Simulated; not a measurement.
# ThSi2 (AlB2 type): from the first guess to the electronic structure, part 2 of 2

Aim: bring ThSi2 (AlB2 type) to zero pressure, then compute its bands, density of states and charges.

DFT r²SCAN, scalar-relativistic, plane waves, PAW (the target; the first runs use scalar-relativistic PBE).

## 7. Stepping to 20.459 Å³/atom, shape and atoms relaxed

File input.yaml:

```yaml
crystal:
  lattice:
    - [4.115582454, 0.0, 0.0]
    - [-2.057791227, 3.5641989565, 0.0]
    - [0.0, 0.0, 4.1841796532]
  atoms:
    - { symbol: Th, position: [0.0, 0.0, 0.0] }
    - { symbol: Si, position: [0.3333333333, 0.6666666667, 0.5] }
    - { symbol: Si, position: [0.6666666667, 0.3333333333, 0.5] }
basis:
  ecutwfc: 500
  ecutrho_ratio: 4
kpoints:
  mp_grid: { grid: [10, 10, 8] }
hamiltonian:
  xc: r2scan
scf:
  occupations: { method: gaussian, width: 0.05 }
output:
  forces: true
  stress: true
  eigenvalues: true
relax:
  f_tol: 0.01
  max_steps: 40
  cell: { stress_tol: 0.1, fix: [volume] }
```

Launch:

```console
> dft run input.yaml --threads 4 --pin off --max-ram 8192MiB --backend cpu --events-out ev --progress --plain --runs-dir out
```

The log of the run (excerpt; [...] marks lines left out):

```text
Warning: RAYON_NUM_THREADS=4 ignored (pool sized by the plan → 4); use --threads N
[...]
Pseudopotentials: kind: paw
Pseudopotential: Th, paw, valence charge 12, recommended cutoff 500 eV (meta_gga), Th.paw
Pseudopotential: Si, paw, valence charge 4, recommended cutoff 500 eV (meta_gga), Si.paw
Functional definition: r2SCAN
[...]
Crystal: 3 atoms, lattice volume = 61.377 Å³
Basis set: ecut = 500 eV, 1545 PW (Γ), exchange–correlation on 128×128×128 points (64 copies of the dense FFT grid, shifted against one another)
Bands: 14, of which v1, the nominal top of the filled ones, is band 10 counted from 1 (9 counted from 0)
Symmetry: 24 space group operations
Space group: P6/mmm (ITA 191), of the structure as read, at distance tolerance 3.9e-5 Å
k-points: 70 of 800
[...]
--- Stress (GPa, compression-positive) ---
       -0.275062       0.000000       0.000000
        0.000000      -0.275062       0.000000
        0.000000       0.000000      -0.350349
  P = ⅓ Tr σ = -0.3002 GPa (-3.002 kbar)
--- Band table (eV; the first three rows and the last of 70) ---
  k-point 0: bands = ["-27.3122", "-4.9213", "-4.7122", "-4.7122", "0.7913", "9.5734", "9.5734", "10.9186", "11.1534", "11.3554", "13.6254", "13.6254", "15.2003", "15.2003"]
[...]
--- Relaxed structure (1 steps of the walk, 1 accepted, 1 SCFs on fresh bases) ---
  F+E_penalty+E_count = -14524.57084792 eV   max|allowed force component| = 5.551e-17 eV/Å   (the final SCF, on the basis selected at the relaxed cell)
  cell:  # Å, volume = 61.3767 Å³
    - [4.115582453980658, 0.0, 0.0]
    - [-2.057791226990329, 3.5641989565167504, 0.0]
    - [0.0, 0.0, 4.1841796532]
  atoms:
    - { symbol: Th, position: [0.0, 0.0, 0.0] }
    - { symbol: Si, position: [0.33333333333333326, 0.6666666666666665, 0.49999999999999994] }
    - { symbol: Si, position: [0.6666666666666666, 0.33333333333333326, 0.49999999999999994] }
```

It took 6.3 s on 4 threads of Arm Neoverse V1, shared host; peak memory 0.56 GiB.

Step by step:

```csv
step,energy from step 1 (meV/atom),largest force component (eV/Å),pressure (GPa),volume (Å³/atom)
1,0.0,0.000,-0.30,20.459
2,0.0,0.000,-0.30,20.459
```

Step 1 is the start. Step 2 repeats the geometry before it on a plane-wave basis chosen anew for the final cell, which leaves the energy as it was.

In short: volume 20.459 Å³/atom, pressure -0.30 GPa, no gap.

## 8. Next volume: 20.406 Å³/atom, shape and atoms relaxed

Changes to input.yaml since step 7:

```diff
@@ -2,5 +2,5 @@
   lattice:
-    - [4.115582454, 0.0, 0.0]
-    - [-2.057791227, 3.5641989565, 0.0]
-    - [0.0, 0.0, 4.1841796532]
+    - [4.1120217705, 0.0, 0.0]
+    - [-2.0560108852, 3.5611153142, 0.0]
+    - [0.0, 0.0, 4.1805596214]
   atoms:
```

Launch:

```console
> dft run input.yaml --threads 4 --pin off --max-ram 8192MiB --backend cpu --events-out ev --progress --plain --runs-dir out
```

The log of the run (excerpt; [...] marks lines left out):

```text
Warning: RAYON_NUM_THREADS=4 ignored (pool sized by the plan → 4); use --threads N
[...]
Pseudopotentials: kind: paw
Pseudopotential: Th, paw, valence charge 12, recommended cutoff 500 eV (meta_gga), Th.paw
Pseudopotential: Si, paw, valence charge 4, recommended cutoff 500 eV (meta_gga), Si.paw
Functional definition: r2SCAN
[...]
Crystal: 3 atoms, lattice volume = 61.218 Å³
Basis set: ecut = 500 eV, 1545 PW (Γ), exchange–correlation on 120×120×128 points (64 copies of the dense FFT grid, shifted against one another)
Bands: 14, of which v1, the nominal top of the filled ones, is band 10 counted from 1 (9 counted from 0)
Symmetry: 24 space group operations
Space group: P6/mmm (ITA 191), of the structure as read, at distance tolerance 3.9e-5 Å
k-points: 70 of 800
[...]
--- Stress (GPa, compression-positive) ---
        0.022960       0.000000      -0.000000
        0.000000       0.022960      -0.000000
       -0.000000      -0.000000      -0.045898
  P = ⅓ Tr σ = 0.0000 GPa (0.000 kbar)
--- Band table (eV; the first three rows and the last of 70) ---
  k-point 0: bands = ["-27.2636", "-4.8764", "-4.6644", "-4.6644", "0.8153", "9.6042", "9.6042", "10.9572", "11.1835", "11.3996", "13.6634", "13.6634", "15.2427", "15.2427"]
[...]
--- Relaxed structure (1 steps of the walk, 1 accepted, 1 SCFs on fresh bases) ---
  F+E_penalty+E_count = -14524.57100169 eV   max|allowed force component| = 5.798e-16 eV/Å   (the final SCF, on the basis selected at the relaxed cell)
  cell:  # Å, volume = 61.2175 Å³
    - [4.112021770518669, -2.8867482730021884e-11, 0.0]
    - [-2.0560108852343344, 3.561115314198266, 0.0]
    - [0.0, 0.0, 4.1805596214]
  atoms:
    - { symbol: Th, position: [0.0, 0.0, 0.0] }
    - { symbol: Si, position: [0.33333333333333326, 0.6666666666666665, 0.5] }
    - { symbol: Si, position: [0.6666666666666665, 0.3333333333333332, 0.5] }
```

Wall time 6.4 s (4 threads of Arm Neoverse V1, shared host); peak memory 0.54 GiB.

Relaxation path:

```csv
step,energy from step 1 (meV/atom),largest force component (eV/Å),pressure (GPa),volume (Å³/atom)
1,0.0,0.000,0.00,20.406
2,0.0,0.000,0.00,20.406
```

Step 1 is the start. Step 2 repeats the geometry before it on a plane-wave basis chosen anew for the final cell, which leaves the energy as it was. The run keeps the 24 symmetry operations that it found, so it can't reach a distortion that breaks them.

This gives: volume 20.406 Å³/atom, pressure 0.00 GPa, metallic.

## 9. The volume search in one table

```csv
step,level,mesh,relaxed,volume (Å³/atom),pressure (GPa)
2,PBE,6×6×4,nothing,22.005,-7.12
3,PBE,6×6×4,"shape, atoms",22.005,-7.34
4,PBE,6×6×4,"shape, atoms",20.929,-2.84
5,PBE,6×6×4,"shape, atoms",20.377,0.03
6,r²SCAN,10×10×8,"shape, atoms",20.377,0.16
7,r²SCAN,10×10×8,"shape, atoms",20.459,-0.30
8,r²SCAN,10×10×8,"shape, atoms",20.406,0.00
```

The cell before and after:

| cell as typed | before | after | change |
| --- | --- | --- | --- |
| a (Å) | 4.129 | 4.112 | -0.4 % |
| b (Å) | 4.129 | 4.112 | -0.4 % |
| c (Å) | 4.471 | 4.181 | -6.5 % |
| volume (Å³/atom) | 22.005 | 20.406 | -7.3 % |
| shortest distance (Å) | 2.384 | 2.374 | -0.4 % |
| space group | P6/mmm | P6/mmm | same |

## 10. The electronic structure

Changes to input.yaml since step 8:

```diff
@@ -14,2 +14,8 @@
   mp_grid: { grid: [10, 10, 8] }
+  band_path:
+    path:
+      - [[0.0, 0.0, 0.0], [0.5, 0.0, 0.0], [0.33333333, 0.33333333, 0.0], [0.0, 0.0, 0.0], [0.0, 0.0, 0.5], [0.5, 0.0, 0.5], [0.33333333, 0.33333333, 0.5], [0.0, 0.0, 0.5]]
+      - [[0.5, 0.0, 0.5], [0.5, 0.0, 0.0]]
+      - [[0.33333333, 0.33333333, 0.5], [0.33333333, 0.33333333, 0.0]]
+    npoints: 14
 hamiltonian:
@@ -18,2 +24,3 @@
   occupations: { method: gaussian, width: 0.05 }
+  n_extra_bands: 13
 output:
@@ -22,5 +29,9 @@
   eigenvalues: true
-relax:
-  f_tol: 0.01
-  max_steps: 40
-  cell: { stress_tol: 0.1, fix: [volume] }
+  populations: true
+  hubbard: { sites: [{ species: Th, l: f }] }
+  dos: { projected: true, de: 0.02, nscf_kmesh: { grid: [15, 15, 12] } }
+  bader: true
+  write_density: true
+  write_potential: true
+  elf: true
+  volumetric_format: npy
```

Launch:

```console
> dft run input.yaml --threads 4 --pin off --max-ram 8192MiB --backend cpu --events-out ev --progress --plain --runs-dir out
```

The log of the run:

```text
Warning: RAYON_NUM_THREADS=4 ignored (pool sized by the plan → 4); use --threads N
Th: projections on atomic orbitals take those of the free atom [Xe 4f14 5d10] 5f0 6s2 6p6 6d2 7s2, of charge +0.00 (hamiltonian.pseudopotentials.projection_atoms); the dataset's partial waves leave at most 9.8e-5 of an orbital's norm unspanned inside its sphere
scf.n_extra_bands = 13 over 10 filled bands (N_el = 20.0): the run solves 23 bands
Engine: dft, aarch64-unknown-linux-gnu
Pseudopotentials: kind: paw
Pseudopotential: Th, paw, valence charge 12, recommended cutoff 500 eV (meta_gga), Th.paw
Pseudopotential: Si, paw, valence charge 4, recommended cutoff 500 eV (meta_gga), Si.paw
Functional definition: r2SCAN
  parameter k0 = 0.174
  parameter k1 = 0.065
  parameter a1 = 4.9479
  exchange = r2scan_x(k0 = k0, k1 = k1, a1 = a1)
  correlation = r2scan_c
Crystal: 3 atoms, lattice volume = 61.218 Å³
Basis set: ecut = 500 eV, 1545 PW (Γ), exchange–correlation on 120×120×128 points (64 copies of the dense FFT grid, shifted against one another)
Bands: 23, of which v1, the nominal top of the filled ones, is band 10 counted from 1 (9 counted from 0)
Symmetry: 24 space group operations
Space group: P6/mmm (ITA 191), of the structure as read, at distance tolerance 3.9e-5 Å
k-points: 70 of 800
Non-local potential: Th, projectors of the file, l = 0: 3, l = 1: 2, l = 2: 2, l = 3: 3
Non-local potential: Si, projectors of the file, l = 0: 2, l = 1: 2, l = 2: 2
PAW form: soft (Blöchl's): semilocal exchange-correlation on the pseudo side does not see the compensation charge
PAW frozen core: Th, regenerated for the run's functional (the file was generated under x = pbe(κ = 0.804, μ = 0.2195149727645171), c = pbe(β = 0.06672455060314922))
PAW frozen core: Si, regenerated for the run's functional (the file was generated under x = pbe(κ = 0.804, μ = 0.2195149727645171), c = pbe(β = 0.06672455060314922))
PAW one-centre angular grid: Th, 974 points (default); XC on 160 Gauss nodes
PAW one-centre angular grid: Si, 302 points (default); XC on 160 Gauss nodes
Initial density: superposition of atomic densities (neutral atoms: chi_scale 0, normalization atom), corrected by the library's trained network
Initial wavefunctions: pseudopotential atomic-orbital guess
Functional: x = r2scan, c = r2scan; τ floored in thin density (d = 2e-4 eV/Å³)
SCF iter   1: F=—  HF=-14524.509416 eV  |F-HF|=—  |Δ(HF+E_count)|=         —  Δρ=7.05e-3  dr2=5.05e-2  dr2_τ=2.00e-2  ethr=1.77e-3  ⟨swp⟩=5.4  Hψ=8369  notcnv=0  defer=37
preconditioner: auto → none  [metal: Δε(μ)=0.021 eV  Ē_g=12.862 eV  σ=0.050 eV  W_gap=0.23  n_scr=8 (ndim 8)  ℏωp=20.1 eV  f_vac=0.000  D(μ)=1.34/eV (n_scr^D=8)  sad-step TF]
SCF iter   2: F=—  HF=-14524.572702 eV  |F-HF|=—  |Δ(HF+E_count)|=   6.33e-2  Δρ=4.20e-3  dr2=1.96e-2  dr2_τ=4.04e-4  ethr=2.53e-4  ⟨swp⟩=2.0  Hψ=3259  notcnv=0  defer=411
SCF iter   3: F=—  HF=-14524.572531 eV  |F-HF|=—  |Δ(HF+E_count)|=   1.71e-4  Δρ=1.84e-3  dr2=6.87e-3  dr2_τ=1.13e-4  ethr=9.79e-5  ⟨swp⟩=2.0  Hψ=2330  notcnv=0  defer=411
SCF iter   4: F=—  HF=-14524.570916 eV  |F-HF|=—  |Δ(HF+E_count)|=   1.62e-3  Δρ=3.48e-4  dr2=6.56e-5  dr2_τ=8.11e-6  ethr=3.43e-5  ⟨swp⟩=2.1  Hψ=2048  notcnv=0  defer=411
SCF iter   5: F=—  HF=-14524.570990 eV  |F-HF|=—  |Δ(HF+E_count)|=   7.48e-5  Δρ=1.34e-4  dr2=1.55e-5  dr2_τ=2.62e-7  ethr=3.28e-7  ⟨swp⟩=2.0  Hψ=2302  notcnv=0  defer=411
SCF iter   6: F=—  HF=-14524.571001 eV  |F-HF|=—  |Δ(HF+E_count)|=   1.09e-5  Δρ=3.72e-5  dr2=1.13e-6  dr2_τ=5.37e-8  ethr=7.73e-8  ⟨swp⟩=2.1  Hψ=1830  notcnv=0  defer=411
SCF iter   7: F=-14524.571002 eV  HF=-14524.571002 eV  |F-HF|=4.79e-9  |Δ(HF+E_count)|=   3.85e-7  Δρ=9.07e-6  dr2=7.19e-8  dr2_τ=5.74e-10  ethr=5.00e-10  ⟨swp⟩=12.7  Hψ=11187  notcnv=0
SCF 1 converged in 7 iterations: F = -14524.571002 eV  dr2 = 7.19e-8
NSCF: frozen V_eff on 129 k-points
NSCF: frozen V_eff on 189 k-points
SCF converged after 7 iterations
Free energy (F): -14524.571002 eV
Harris-Foulkes:  -14524.571002 eV  (|F-HF|=4.79e-9)
Internal energy: -14524.569377 eV  (E = F + TS)
E sigma→0 (E₀):  -14524.570189 eV
Entropy (-TS):   -0.001625 eV (-0.542 meV/atom)
Fermi energy:    13.403689 eV
--- Per-component energies (eV) ---
  E_band       = 18.447154
  E_kinetic    = 309.905415
  E_local      = -353.472813  (includes V_loc(G=0)·N_el)
  E_nonlocal   = 206.337395
  E_hartree    = 93.775198
  E_xc         = -477.686457
  E_vxc        = -297.768767  (∫ρ·V_xc dr)
  E_paw        = -13114.510798  (= ΣΔE_a)
  E_vpaw       = -47.968357  (= ΣTr[D̂ρ^β])
  E_aug_tail   = 0.000008  (compensation charges beyond the density's cutoff)
  E_vtau       = 13.861345  (kinetic-family band-sum trace: ∫τ·v_τ [+ j·A + Jᵃ·Aᵃ] dr)
  E_ewald      = -1188.912258
  E_core_change = -0.005067  (= ΣΔE_core)
  E_smearing   = -0.001625  (= −TS)
  E_closure    = 0.000000  (closes the sum)
  Σ components = -14524.571002   (vs F -14524.571002, Δ=0.00e0)
--- Forces (eV/Å), atoms counted from 1 ---
  atom   1  Th     0.00000000    -0.00000000     0.00000000
  atom   2  Si    -0.00000000    -0.00000000     0.00000000
  atom   3  Si     0.00000000     0.00000000    -0.00000000
  max |Σ_I F_I| component: 3.70e-17 eV/Å
--- Stress (GPa, compression-positive) ---
        0.023502       0.000000      -0.000000
        0.000000       0.023502      -0.000000
       -0.000000      -0.000000      -0.045632
  P = ⅓ Tr σ = 0.0005 GPa (0.005 kbar)
--- Band table (eV; the first three rows and the last of 70) ---
  k-point 0: bands = ["-27.2634", "-4.8763", "-4.6642", "-4.6642", "0.8153", "9.6041", "9.6041", "10.9572", "11.1836", "11.3996", "13.6633", "13.6633", "15.2428", "15.2428", "16.3012", "16.3012", "16.5565", "16.8074", "16.9921", "17.4023", "17.4023", "18.1121", "18.1121"]
  k-point 1: bands = ["-27.2612", "-5.0033", "-4.6559", "-4.6559", "1.0713", "9.6776", "9.6776", "9.9073", "11.5185", "12.0752", "13.2867", "13.2867", "15.0273", "15.0273", "16.2792", "16.2792", "16.2989", "16.5576", "16.9607", "17.2454", "17.2454", "18.5224", "18.8300"]
  k-point 2: bands = ["-27.2558", "-5.2808", "-4.6357", "-4.6357", "1.7069", "8.6562", "9.8754", "9.8754", "11.8707", "12.6034", "12.6034", "13.1162", "14.4753", "14.4753", "15.3108", "16.2642", "16.2642", "16.5604", "16.8875", "17.0191", "17.0191", "18.7948", "20.4702"]
  k-point 69: bands = ["-27.2141", "-5.2099", "-5.1401", "-5.0100", "3.4096", "4.1841", "8.9827", "10.7056", "10.7349", "14.4277", "14.4828", "14.9453", "15.5915", "15.8596", "15.9448", "16.2199", "17.1499", "17.4346", "18.1193", "18.4991", "18.9013", "18.9476", "19.7807"]
--- Löwdin populations: 3 sites ---
  site symbol       q [e]
     0     Th     11.8345
     1     Si      3.9939
     2     Si      3.9939
  spilling = 0.008889 (of n_electrons = 20.000000)
--- Bader charges: 3 sites ---
  site symbol  charge [e]  shift [e]
     0     Th      1.6567     0.0000
     1     Si     -0.8284     0.0000
     2     Si     -0.8284     0.0000
  estimated error of the sums over rays = 6.2e-4 e
--- Occupation matrices: 1 shell (Löwdin-built; ε = 2.00e-2, provisional) ---
  Th0 f_5F: site group D6h (6/mmm)
  Th0 f_5F -      Tr n = 0.3228  λ = 0.014 0.032 0.032 0.050 0.053 0.071 0.071  [7× z3 0.14 E1u(0.29)]
  Tr n, λ and their labels are of the run-group-symmetrised matrices; stabiliser: 48 of 48 elements of G0×{1,Θ} (closed), max defect 4.1e-16 at τ = 4.2e-3
```

Wall time 15 s (4 threads of Arm Neoverse V1, shared host); peak memory 0.56 GiB.

Read off: volume 20.406 Å³/atom, pressure 0.00 GPa, a metal on this mesh.

Levels next to the Fermi level at the named points, in eV from the Fermi level:

```csv
point,filled,empty
Γ,-2.45 -2.22 -2.00,0.26 0.26 1.84
M,-3.46 -3.20 -0.50,1.35 1.36 2.01
K,-2.61 -0.03 -0.03,0.68 2.67 2.67
A,-1.51 -1.51 -0.41,0.15 0.24 0.24
L,-3.95 -2.10 -0.37,2.01 2.27 2.40
H,-4.40 -2.61 -2.61,0.94 1.39 1.39
```

Bands that cross the Fermi level on the path (counted from 0), with the number of crossings: 9: 3, 10: 6, 11: 6.

Counts of states by energy window, in eV from the Fermi level:

```csv
from,to,total,Th 5f,Th 6d,Si 3p
-7,-6,0.37,0.01,0.05,0.17
-6,-5,0.66,0.01,0.08,0.41
-5,-4,1.62,0.04,0.23,1.17
-4,-3,1.53,0.04,0.35,1.00
-3,-2,1.83,0.05,0.73,0.91
-2,-1,0.86,0.08,0.42,0.25
-1,0,1.76,0.36,0.51,0.58
0,1,1.81,0.59,0.51,0.41
1,2,3.36,1.95,0.71,0.26
2,3,7.12,6.05,0.64,0.16
3,4,4.59,2.94,0.81,0.30
```

Below -7 eV the file holds 1.7 more states, down to its end at -10 eV.

How the shells are filled (orbitals counted by the eigenvalues of the occupation matrices):

```csv
shell,channel,electrons,over 0.8,0.2 to 0.8,under 0.2
Th 5f (atom 1),each spin,0.32,0,0,7
```

Density in a lattice plane of the grid's cell (edges 4.11 and 4.11 Å, at 0.500 of the third edge), which holds Si.

Values in e/Å³, 12 rows by 12 columns:
```
0.12 0.14 0.18 0.27 0.38 0.46 0.46 0.38 0.27 0.18 0.14 0.12
0.15 0.18 0.26 0.36 0.38 0.36 0.39 0.36 0.26 0.18 0.15 0.14
0.21 0.27 0.36 0.31 0.16 0.17 0.32 0.36 0.27 0.21 0.18 0.18
0.30 0.38 0.38 0.16 0.05 0.16 0.38 0.38 0.30 0.27 0.26 0.27
0.41 0.46 0.36 0.17 0.16 0.36 0.45 0.42 0.38 0.36 0.36 0.38
0.46 0.46 0.39 0.32 0.38 0.45 0.47 0.45 0.38 0.32 0.39 0.46
0.41 0.38 0.36 0.36 0.38 0.42 0.45 0.36 0.16 0.17 0.36 0.46
0.30 0.27 0.26 0.27 0.30 0.38 0.38 0.16 0.05 0.16 0.38 0.38
0.21 0.18 0.18 0.21 0.27 0.36 0.32 0.17 0.16 0.31 0.36 0.27
0.15 0.14 0.15 0.18 0.26 0.36 0.39 0.36 0.38 0.36 0.26 0.18
0.12 0.12 0.14 0.18 0.27 0.38 0.46 0.46 0.38 0.27 0.18 0.14
0.11 0.12 0.15 0.21 0.30 0.41 0.46 0.41 0.30 0.21 0.15 0.12
```
Columns run along the first of these edges and rows up along the second, over one cell in 12 and 12 even steps from the bottom left corner. Atoms in the plane (fractional): Si at (0.33, 0.67), Si at (0.67, 0.33).

ELF in the same plane.

Ten even steps from '0' (0.23) to '9' (0.77):
```
001134578999999865421100
012345778888888765321100
123456776655677765322111
335666542112356765432222
456765200000257765443334
677763003200368776555555
888741024102688877766677
999741011036899887777788
999741001368999986556899
999753235799999753235799
999865568999986310014799
988777778899863011014799
877666777888620142014788
655555567786300230036777
443334456775200000256765
322223456765321124566653
111122356777655667765432
000112356788888887754321
000112456899999987543110
000123467899999876432100
```
Columns run along the first of these edges and rows up along the second, over one cell in 24 and 20 even steps from the bottom left corner. Atoms in the plane (fractional): Si at (0.33, 0.67), Si at (0.67, 0.33).

Both are smooth fields of the valence electrons: close to the nuclei they are not physical.

Outside the cores ELF peaks at 0.84 beside Si, off the lines to its neighbours, 1.1 Å from Si; 0.77 on the Si–Si line, 1.2 Å from Si.

ELF in the plane through atom 1 (Th) and two of its nearest Si neighbours, 7.2 Å on a side, that atom in the middle and its first bond to the right.

Ten even steps from ' ' (0.01) to '@' (0.83):
```
@@@@**==##@@%%--::**@@@@**====**%%%%%%%%%%@@%%##==
@@**    ..@@@@==::++%%**--++--==%%%%##**++++++====
@@%%--..++@@%%--::++##**--::--**%%%%**==::::::--++
##@@@@@@@@@@++..::==**####**%%@@@@@@**--......--**
::==++**++--::..::--==++**##%%@@%%##++::....::==##
--::::......::::::::::::::::--============++++++##
%%##**++====--::..::--==++==--....::++##%%%%%%%%%%
@@%%######**==::::++@@@@@@@@@@++::::++%%@@@@%%%%%%
**----==##**==..==%%@@++--++@@@@==::++%%@@**----++
--====--####==::++@@%%      %%@@++::==####--====--
++----**@@%%++::==@@@@++--++@@%%==..==**##==----**
%%%%%%@@@@%%++::::++@@@@@@@@@@++::::==**######%%@@
%%%%%%%%%%##++::....--==++==--::..::--====++**##%%
##++++++============--::::::::::::::::......::::--
##==::....::++##%%@@%%##**++==--::..::--++**++==::
**--......--**@@@@@@%%**####**==::..++@@@@@@@@@@##
++--::::::==**%%%%**--::--**##++::--%%@@++..--%%@@
====++++++**##%%%%==--++--**%%++::==@@@@..    **@@
==##%%@@%%%%%%%%%%**====**@@@@**::--%%@@##==**@@@@
```
Atoms in the plane (Å from the middle): Si (-0.4, -3.1), Si (-3.2, 0.0), Th (2.8, -3.1), Si (3.2, 0.0), Th (0.0, 0.0), Si (0.4, 3.1), Th (-2.8, 3.1).

## 11. What came out

This closing draws on all 2 parts. Changes of volume or cell count from the first structure of part 1.

| quantity | value |
| --- | --- |
| space group | P6/mmm (No. 191) |
| conventional cell | a = 4.112 Å, b = 4.112 Å, c = 4.181 Å, α = 90.00°, β = 90.00°, γ = 120.00° |
| volume | 20.406 Å³/atom |
| pressure | 0.00 GPa |
| gap | none (metal) |
| states at the Fermi level | about 1.6 (mean within 0.5 eV; 1.1 at the level itself) per eV per cell |
| Bader charges | Th +1.66; Si -0.83 e |
| highest ELF outside the cores | 0.84, about 1.1 Å from Si |

In words: Over the 7 runs shown the cell moved from 22.01 to 20.41 Å³/atom, a change of -7.3 %, where the pressure is zero within 0.01 GPa. Bands cross the Fermi level, so it is a metal at this level; the largest share of the states at the Fermi level is Si 3p (31 % of the projected weight, then Th 6d with 29 %). Th gives up the most charge, +1.66 e by Bader's partition. Spin–orbit coupling is left out, though the cell holds Th; in elements this heavy it can shift levels and gaps by tenths of an eV.
